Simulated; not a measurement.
# BaMg3F8: the cell at several levels of theory, part 3 of 3

The system is BaMg3F8, fluorite host, a generated structure that needn't be the ground state.

Plane waves. Earlier steps stand in the parts before.

## Step 4: Relaxation with PBEsol

Start: the result of step 2.

Contents of input.yaml:

```yaml
crystal:
  lattice:
    - [3.9563972876, -5.6196897141, 0.0]
    - [3.9563972876, 5.6196897141, 0.0]
    - [0.0, 0.0, 3.4461620526]
  atoms:
    - { symbol: Ba, position: [0.0, 0.0, 0.0] }
    - { symbol: F, position: [0.3944287469, 0.6055712531, 0.5] }
    - { symbol: F, position: [0.1713586571, 0.8286413429, 0.5] }
    - { symbol: Mg, position: [0.5, 0.0, 0.5] }
    - { symbol: F, position: [0.8739391536, 0.5999814422, 0.0] }
    - { symbol: F, position: [0.5999814422, 0.8739391536, 0.0] }
    - { symbol: Mg, position: [0.0, 0.5, 0.5] }
    - { symbol: F, position: [0.4000185578, 0.1260608464, 0.0] }
    - { symbol: F, position: [0.1260608464, 0.4000185578, 0.0] }
    - { symbol: Mg, position: [0.5, 0.5, 0.0] }
    - { symbol: F, position: [0.8286413429, 0.1713586571, 0.5] }
    - { symbol: F, position: [0.6055712531, 0.3944287469, 0.5] }
kpoints:
  mp_grid: { grid: [4, 4, 6] }
hamiltonian:
  xc: pbesol
scf:
  occupations: { method: fermi_dirac, width: 0.02 }
relax:
  f_tol: 0.005
  cell: {}
output:
  write_density: true
  write_potential: true
  elf: true
  volumetric_format: npy
```

Log:

```text
Engine: dft, x86_64-unknown-linux-gnu
Pseudopotentials: kind: paw
Pseudopotential: Ba, paw, valence charge 10, recommended cutoff 420 eV (normal), Ba.paw
Pseudopotential: F, paw, valence charge 7, recommended cutoff 420 eV (normal), F.paw
Pseudopotential: Mg, paw, valence charge 10, recommended cutoff 420 eV (normal), Mg.paw
Functional definition: PBEsol
  exchange = pbesol_x
  correlation = pbesol_c
Crystal: 12 atoms, lattice volume = 153.242 Å³
Basis set: ecut = 420 eV, 3013 PW (Γ), exchange–correlation on 96×96×48 points (8 copies of the dense FFT grid, shifted against one another)
Bands: 60, of which v1, the nominal top of the filled ones, is band 48 counted from 1 (47 counted from 0)
Symmetry: 8 space group operations
Space group: Cmmm (ITA 65), of the structure as read, at distance tolerance 5.4e-5 Å
k-points: 28 of 96
Non-local potential: Ba, projectors of the file, l = 0: 3, l = 1: 2, l = 2: 2, l = 3: 2
Non-local potential: F, projectors of the file, l = 0: 2, l = 1: 2, l = 2: 1
Non-local potential: Mg, projectors of the file, l = 0: 3, l = 1: 2, l = 2: 1
PAW form: soft (Blöchl's): semilocal exchange-correlation on the pseudo side does not see the compensation charge
PAW frozen core: Ba, regenerated for the run's functional, and the local potential with it (the file was generated under x = pbe(κ = 0.804, μ = 0.2195149727645171), c = pbe(β = 0.06672455060314922))
PAW frozen core: F, regenerated for the run's functional, and the local potential with it (the file was generated under x = pbe(κ = 0.804, μ = 0.2195149727645171), c = pbe(β = 0.06672455060314922))
PAW frozen core: Mg, regenerated for the run's functional, and the local potential with it (the file was generated under x = pbe(κ = 0.804, μ = 0.2195149727645171), c = pbe(β = 0.06672455060314922))
PAW one-centre angular grid: Ba, 194 points (default); XC on 64 Gauss nodes
PAW one-centre angular grid: F, 110 points (default); XC on 64 Gauss nodes
PAW one-centre angular grid: Mg, 110 points (default); XC on 64 Gauss nodes
Initial density: superposition of atomic densities (neutral atoms: chi_scale 0, normalization atom), corrected by the library's trained network
Initial wavefunctions: pseudopotential atomic-orbital guess
Functional: x = pbesol(κ = 0.804, μ = 0.12345679012345678), c = pbesol(β = 0.046)
SCF iter   1: F=—  HF=-18020.675578 eV  |F-HF|=—  |Δ(HF+E_count)|=         —  Δρ=1.36e-2  dr2=1.73e-1  ethr=1.77e-3  ⟨swp⟩=9.0  Hψ=8421  notcnv=0  defer=30
preconditioner: auto → Resta (q_TF=auto, 2.524 Å⁻¹)  ε∞=3.3  [insulator: Δε(μ)=4.467 eV  Ē_g=16.688 eV  σ=0.020 eV  W_gap=1.00  n_scr=40 (ndim 8)  ℏωp=25.5 eV  f_vac=0.089  D(μ)=0.00/eV (n_scr^D=0)  ε∞_Penn≈3.3]
SCF iter   2: F=—  HF=-18020.621816 eV  |F-HF|=—  |Δ(HF+E_count)|=   5.38e-2  Δρ=1.91e-3  dr2=1.95e-3  ethr=1.80e-4  ⟨swp⟩=2.2  Hψ=2955  notcnv=0  defer=224
SCF iter   3: F=—  HF=-18020.622283 eV  |F-HF|=—  |Δ(HF+E_count)|=   4.68e-4  Δρ=8.89e-4  dr2=7.00e-4  ethr=2.03e-6  ⟨swp⟩=2.3  Hψ=2701  notcnv=0  defer=224
SCF iter   4: F=—  HF=-18020.622697 eV  |F-HF|=—  |Δ(HF+E_count)|=   4.14e-4  Δρ=3.92e-4  dr2=1.54e-4  ethr=7.30e-7  ⟨swp⟩=2.0  Hψ=2241  notcnv=0  defer=224
SCF iter   5: F=—  HF=-18020.622308 eV  |F-HF|=—  |Δ(HF+E_count)|=   3.89e-4  Δρ=8.03e-5  dr2=1.03e-5  ethr=1.61e-7  ⟨swp⟩=2.1  Hψ=2441  notcnv=0  defer=224
SCF iter   6: F=—  HF=-18020.622568 eV  |F-HF|=—  |Δ(HF+E_count)|=   2.60e-4  Δρ=2.58e-5  dr2=1.32e-6  ethr=1.07e-8  ⟨swp⟩=2.0  Hψ=2744  notcnv=0  defer=224
SCF iter   7: F=-18020.622570 eV  HF=-18020.622570 eV  |F-HF|=8.96e-8  |Δ(HF+E_count)|=   1.44e-6  Δρ=5.86e-6  dr2=5.68e-8  ethr=1.04e-10  ⟨swp⟩=7.0  Hψ=11189  notcnv=0
SCF 1 converged in 7 iterations: F = -18020.622570 eV  dr2 = 5.68e-8
relax step   1: F+E_penalty+E_count = -18020.62256972 eV  Δ(F+E_penalty+E_count) = +0.000e0 eV  max|allowed force component| = 9.107e-2 eV/Å  Δτ_max = 0.0000 Å  P = -3.503 GPa  Ω = 153.242 Å³  (7 SCF iters, dr2 threshold 1.00e-7 eV, accepted)
[... from here on, the SCF cycles and remarks between the steps are left out ...]
relax step   2: F+E_penalty+E_count = -18020.68119143 eV  Δ(F+E_penalty+E_count) = -5.862e-2 eV  max|allowed force component| = 3.698e-1 eV/Å  Δτ_max = 0.0403 Å  P = +0.325 GPa  Ω = 147.545 Å³  energy of the carried Pulay correction = +2.457e-2 eV  (7 SCF iters, dr2 threshold 1.20e-6 eV, accepted)
relax step   3: F+E_penalty+E_count = -18020.71158084 eV  Δ(F+E_penalty+E_count) = -3.039e-2 eV  max|allowed force component| = 5.695e-2 eV/Å  Δτ_max = 0.0307 Å  P = -0.305 GPa  Ω = 147.804 Å³  energy of the carried Pulay correction = +2.343e-2 eV  (6 SCF iters, dr2 threshold 1.20e-6 eV, accepted)
relax step   4: F+E_penalty+E_count = -18020.71547556 eV  Δ(F+E_penalty+E_count) = -3.895e-3 eV  max|allowed force component| = 1.228e-2 eV/Å  Δτ_max = 0.0049 Å  P = -0.036 GPa  Ω = 147.319 Å³  energy of the carried Pulay correction = +2.556e-2 eV  (5 SCF iters, dr2 threshold 6.51e-7 eV, accepted)
relax step   5: F+E_penalty+E_count = -18020.71672000 eV  Δ(F+E_penalty+E_count) = -1.244e-3 eV  max|allowed force component| = 2.851e-3 eV/Å  Δτ_max = 0.0019 Å  P = +0.038 GPa  Ω = 147.140 Å³  energy of the carried Pulay correction = +2.635e-2 eV  (5 SCF iters, dr2 threshold 1.05e-7 eV, accepted)
relax step   6: F+E_penalty+E_count = -18020.71662056 eV  Δ(F+E_penalty+E_count) = +9.944e-5 eV  max|allowed force component| = 1.654e-3 eV/Å  Δτ_max = 0.0012 Å  P = +0.001 GPa  Ω = 147.175 Å³  energy of the carried Pulay correction = +2.620e-2 eV  (5 SCF iters, dr2 threshold 2.47e-8 eV, accepted)
relax step   7: F+E_penalty+E_count = -18020.69695139 eV  Δ(F+E_penalty+E_count) = +1.967e-2 eV  max|allowed force component| = 1.778e-3 eV/Å  Δτ_max = 0.0000 Å  P = -0.302 GPa  Ω = 147.175 Å³  stress off target by 3.45e-1 GPa  SCF on the basis re-selected at this cell (its energy is not comparable with the rows above)  (6 SCF iters)
relax step   8: F+E_penalty+E_count = -18020.69973170 eV  Δ(F+E_penalty+E_count) = -2.780e-3 eV  max|allowed force component| = 8.426e-4 eV/Å  Δτ_max = 0.0024 Å  P = -0.002 GPa  Ω = 146.671 Å³  energy of the carried Pulay correction = +2.229e-3 eV  (5 SCF iters, dr2 threshold 2.97e-7 eV, accepted)
relax step   9: F+E_penalty+E_count = -18020.69726297 eV  Δ(F+E_penalty+E_count) = +2.469e-3 eV  max|allowed force component| = 9.280e-4 eV/Å  Δτ_max = 0.0000 Å  P = -0.021 GPa  Ω = 146.671 Å³  stress off target by 3.43e-2 GPa  SCF on the basis re-selected at this cell (its energy is not comparable with the rows above)  (6 SCF iters)
basis re-selected at this cell: Δ(F+E_penalty+E_count) = +2.469e-3 eV, ΔP = -0.019 GPa vs the last step (what re-selecting the basis moved, of the pressure what is left beyond the Pulay correction that the steps carried, after the strain that the cell walked since its last selection, with what the two solves' SCF thresholds leave and, on support functions, any second-order correction that the steps lacked; it is no measure of the basis error at this ecutwfc). This SCF's stress stands 3.43e-2 GPa from its target on what of the cell is left free (relax.cell.stress_tol is 5.00e-2 GPa) and its largest allowed force component is 9.28e-4 eV/Å (relax.f_tol is 5.00e-3 eV/Å): within both
SCF converged after 6 iterations
Free energy (F): -18020.697263 eV
Harris-Foulkes:  -18020.697263 eV  (|F-HF|=8.73e-11)
Internal energy: -18020.697263 eV  (E = F + TS)
E sigma→0 (E₀):  -18020.697263 eV
Fermi energy:    7.038759 eV
--- Per-component energies (eV) ---
  E_band       = -1233.290590
  E_kinetic    = 2060.133702
  E_local      = -9421.276152  (includes V_loc(G=0)·N_el)
  E_nonlocal   = 935.751314
  E_hartree    = 3453.945432
  E_xc         = -888.593926
  E_vxc        = -1067.319090  (∫ρ·V_xc dr)
  E_paw        = -7536.112153  (= ΣΔE_a)
  E_vpaw       = -648.487087  (= ΣTr[D̂ρ^β])
  E_aug_tail   = 0.016291  (compensation charges beyond the density's cutoff)
  E_ewald      = -6625.229333
  E_core_change = 0.667561  (= ΣΔE_core)
  E_smearing   = -0.000000  (= −TS)
  E_closure    = -0.000000  (closes the sum)
  Σ components = -18020.697263   (vs F -18020.697263, Δ=0.00e0)
--- Forces (eV/Å), atoms counted from 1 ---
  atom   1  Ba     0.00000000     0.00000000     0.00000000
  atom   2  F      0.00000000     0.00055622     0.00000000
  atom   3  F      0.00000000     0.00029001     0.00000000
  atom   4  Mg     0.00000000     0.00000000     0.00000000
  atom   5  F     -0.00092804    -0.00029921    -0.00000000
  atom   6  F     -0.00092804     0.00029921    -0.00000000
  atom   7  Mg     0.00000000     0.00000000     0.00000000
  atom   8  F      0.00092804    -0.00029921     0.00000000
  atom   9  F      0.00092804     0.00029921     0.00000000
  atom  10  Mg    -0.00000000     0.00000000     0.00000000
  atom  11  F     -0.00000000    -0.00029001     0.00000000
  atom  12  F      0.00000000    -0.00055622     0.00000000
  max |Σ_I F_I| component: 2.18e-18 eV/Å
--- Stress (GPa, compression-positive) ---
       -0.034342       0.000000       0.000000
        0.000000      -0.019709      -0.000000
        0.000000      -0.000000      -0.007540
  P = ⅓ Tr σ = -0.0205 GPa (-0.205 kbar)
--- Band table (eV; the first three rows and the last of 28) ---
  k-point 0: bands = ["-67.6423", "-67.6423", "-67.2033", "-34.6084", "-34.6070", "-34.5865", "-34.5830", "-34.5675", "-34.5673", "-34.2184", "-34.1325", "-34.0905", "-19.7344", "-16.5777", "-16.4391", "-16.2562", "-16.1025", "-16.0461", "-15.9809", "-15.2001", "-14.7107", "-4.8464", "-4.5008", "-4.0394", "0.4301", "0.7767", "1.0284", "1.4629", "1.5608", "1.5848", "1.6147", "1.7378", "2.1387", "2.1705", "2.2384", "2.2541", "2.3560", "2.3566", "2.7336", "2.7995", "2.8289", "3.0911", "3.2766", "3.4294", "3.7570", "3.8843", "4.1168", "4.5611", "9.4405", "10.6959", "13.2756", "13.3065", "13.6390", "14.5918", "14.7232", "14.9797", "15.2863", "15.6154", "15.8110", "15.9753"]
[... 3 lines left out ...]
--- Relaxed structure (7 steps of the walk, 7 accepted, 2 SCFs on fresh bases) ---
  F+E_penalty+E_count = -18020.69726297 eV   max|allowed force component| = 9.280e-4 eV/Å   (the final SCF, on the basis selected at the relaxed cell)
  cell:  # Å, volume = 146.6711 Å³
    - [3.8670070047787837, -5.530449506290299, 1.2171840837427837e-33]
    - [3.8670070047787837, 5.530449506290299, 5.09300959421403e-34]
    - [7.5191478605818726e-34, -2.1704756710957986e-34, 3.4290913954107016]
  atoms:
    - { symbol: Ba, position: [1.43177597900408e-19, 2.581234196100829e-20, 9.273015376718553e-69] }
    - { symbol: F, position: [0.39339316915542705, 0.6066068308445731, 0.5] }
    - { symbol: F, position: [0.17084850097566412, 0.8291514990243358, 0.5] }
    - { symbol: Mg, position: [0.49999999999999994, 5.551115123125783e-17, 0.5] }
    - { symbol: F, position: [0.8717326826500985, 0.5986274934392518, 8.552847072295026e-50] }
    - { symbol: F, position: [0.5986274934392518, 0.8717326826500985, 0.0] }
    - { symbol: Mg, position: [5.551115123125783e-17, 0.49999999999999994, 0.5] }
    - { symbol: F, position: [0.4013725065607484, 0.12826731734990168, 0.0] }
    - { symbol: F, position: [0.12826731734990168, 0.4013725065607484, 0.0] }
    - { symbol: Mg, position: [0.5, 0.5, 0.0] }
    - { symbol: F, position: [0.8291514990243358, 0.17084850097566412, 0.5] }
    - { symbol: F, position: [0.6066068308445731, 0.39339316915542705, 0.5] }
```

Run time: 17 s. Hardware: 1 × NVIDIA H100 80GB HBM3 with 2 threads of AMD EPYC 7R13 (Zen 3), shared host; peak host memory 1.2 GiB.

The path of the relaxation:

```csv
step,energy change (meV/atom),largest force (eV/Å),pressure (GPa),volume (Å³/atom)
1,0.0,0.0911,-3.50,12.770
2,-4.9,0.3698,0.33,12.295
3,-7.4,0.0570,-0.31,12.317
4,-7.7,0.0123,-0.04,12.277
5,-7.8,0.0029,0.04,12.262
6,-7.8,0.0017,0.00,12.265
7,-6.2,0.0018,-0.30,12.265
8,-6.4,0.0008,0.00,12.223
9,-6.2,0.0009,-0.02,12.223
```

Steps 7, 9 solve the same cell on a plane-wave basis chosen anew, so the energy can jump there without a move.

The table lists every geometry solved, with passes on a fresh basis, whose energies don't compare exactly with the rows above.

|  | before | after | change |
| --- | --- | --- | --- |
| a (Å) | 7.913 | 7.734 | -2.26 % |
| b (Å) | 11.239 | 11.061 | -1.59 % |
| c (Å) | 3.446 | 3.429 | -0.50 % |
| volume (Å³/atom) | 12.770 | 12.223 | -4.29 % |
| shortest distance (Å) | 2.092 | 2.081 | -0.54 % |
| space group | Cmmm | Cmmm | same |

Axes a, b and c in the maps are those of this run's conventional cell (a, b, c = 7.734, 11.061, 3.429 Å).

Density in a lattice plane of the grid's cell (edges 7.73 and 11.06 Å, at 0.000 of the third edge), which holds Ba and F and Mg.

Values in e/Å³, 12 rows by 8 columns:
```
 0.97  0.29  2.34  0.24  0.12  0.24  2.34  0.29
 0.04  0.14  7.34  0.36  0.02  0.36  7.34  0.14
 0.01  0.04  0.15  0.04  0.01  0.04  0.15  0.04
 0.02  0.36  7.34  0.14  0.04  0.14  7.34  0.36
 0.12  0.24  2.34  0.29  0.97  0.29  2.34  0.24
31.41  0.08  0.06  0.86  0.19  0.86  0.06  0.08
 0.12  0.24  2.34  0.29  0.97  0.29  2.34  0.24
 0.02  0.36  7.34  0.14  0.04  0.14  7.34  0.36
 0.01  0.04  0.15  0.04  0.01  0.04  0.15  0.04
 0.04  0.14  7.34  0.36  0.02  0.36  7.34  0.14
 0.97  0.29  2.34  0.24  0.12  0.24  2.34  0.29
 0.19  0.86  0.06  0.08 31.41  0.08  0.06  0.86
```
Columns run along the first of these edges and rows up along the second, over one cell in 8 and 12 even steps from the bottom left corner. Atoms in the plane (fractional): Ba at (0.00, 0.00), Ba at (0.50, 0.50), F at (0.24, 0.36), F at (0.74, 0.86), F at (0.24, 0.64), F at (0.74, 0.14), F at (0.26, 0.86), F at (0.76, 0.36), F at (0.26, 0.14), F at (0.76, 0.64), Mg at (0.00, 0.50), Mg at (0.50, 1.00).

ELF in the same plane.

Values, 12 rows by 8 columns:
```
0.88 0.16 0.80 0.43 0.05 0.43 0.80 0.16
0.01 0.24 0.70 0.62 0.01 0.62 0.70 0.24
0.00 0.02 0.04 0.02 0.00 0.02 0.04 0.02
0.01 0.62 0.70 0.24 0.01 0.24 0.70 0.62
0.05 0.43 0.80 0.16 0.88 0.16 0.80 0.43
0.17 0.01 0.02 0.85 0.03 0.85 0.02 0.01
0.05 0.43 0.80 0.16 0.88 0.16 0.80 0.43
0.01 0.62 0.70 0.24 0.01 0.24 0.70 0.62
0.00 0.02 0.04 0.02 0.00 0.02 0.04 0.02
0.01 0.24 0.70 0.62 0.01 0.62 0.70 0.24
0.88 0.16 0.80 0.43 0.05 0.43 0.80 0.16
0.03 0.85 0.02 0.01 0.17 0.01 0.02 0.85
```
Columns run along the first of these edges and rows up along the second, over one cell in 8 and 12 even steps from the bottom left corner. Atoms in the plane (fractional): Ba at (0.00, 0.00), Ba at (0.50, 0.50), F at (0.24, 0.36), F at (0.74, 0.86), F at (0.24, 0.64), F at (0.74, 0.14), F at (0.26, 0.86), F at (0.76, 0.36), F at (0.26, 0.14), F at (0.76, 0.64), Mg at (0.00, 0.50), Mg at (0.50, 1.00).

Both are smooth fields of the valence electrons: close to the nuclei they are not physical.

Maxima of ELF outside the ion cores: 0.83 in the shell around F, 0.6 Å from F.

## Step 5: Results

This closing draws on all 3 parts.

```
 level  a (Å)   b (Å)  c (Å)  volume (Å³/atom)  space group  SCF geometries
   PBE  7.913  11.239  3.446            12.770         Cmmm              17
r2SCAN  7.764  11.131  3.399            12.237         Cmmm               6
PBEsol  7.734  11.061  3.429            12.223         Cmmm               9
```

What this shows: From the start to the first minimum the volume moved by +4.8 %. PBEsol gives the smallest cell and PBE the largest; they differ by 4.5 % in volume, a mean of 1.5 % in length.
